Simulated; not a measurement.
Predict the output of the script below (the DFT code, driven from Python).

`ip_ch6osesi.py`
```python
'''Vertical ionisation energy of CH6OSeSi.'''

import dft as az


def total_energy(molecule, charge=0, unpaired=0):
    calc = molecule.calculation().basis(gaussian='cc-pVDZ').functional('hf')
    if charge:
        calc = calc.charge(charge)
    if unpaired:
        calc = calc.spin('collinear', total=unpaired)
    return calc.run(threads=1).report['free_energy_ev']


def main() -> None:
    system = (
        az.Crystal.molecule()
        .atom('C', [0.4658, 1.6177, 0.3432])
        .atom('O', [0.9136, 0.356, 0.4914])
        .atom('Si', [-0.2628, -0.7534, -0.1836])
        .atom('Se', [0.6294, -2.8703, 0.0737])
        .atom('H', [0.2942, 1.9144, -0.7621])
        .atom('H', [-0.5368, 1.821, 0.8865])
        .atom('H', [1.1809, 2.3771, 0.7601])
        .atom('H', [-1.4753, -0.6141, 0.5314])
        .atom('H', [-0.4237, -0.4616, -1.559])
        .atom('H', [-0.7023, -3.4379, -0.5787])
    )

    # delta-SCF style differences, no relaxation
    parent = total_energy(system, 0, 0)
    cation = total_energy(system, 1, 1)
    print(f'E(N)   = {parent:.5f} eV')
    print(f'E(N-1) = {cation:.5f} eV  (1 unpaired)')
    print(f'vertical ionisation energy {cation - parent:.3f} eV')


if __name__ == '__main__':
    main()
```

```console
$ python ip_ch6osesi.py
E(N)   = -76327.82264 eV
E(N-1) = -76319.40904 eV  (1 unpaired)
vertical ionisation energy 8.414 eV
```

At this unrelaxed geometry removing an electron costs 8.41 eV.

Reading the output:
- Total energies depend on the basis set; only differences at equal settings carry meaning.
- The geometry is a force-field or estimated start, not a minimum of this method, and the basis set is short of its limit. All parts are taken at fixed geometry, without zero-point energy. At an unrelaxed start these energies can be a whole eV from those at the minimum, and a small affinity can change sign.
- Hartree-Fock leaves correlation out, so bond, atomisation and ionisation energies come out well too low.
- Timing: 8.7 s on 1 thread of Arm Neoverse V2, on a shared host, peak memory 0.36 GiB.
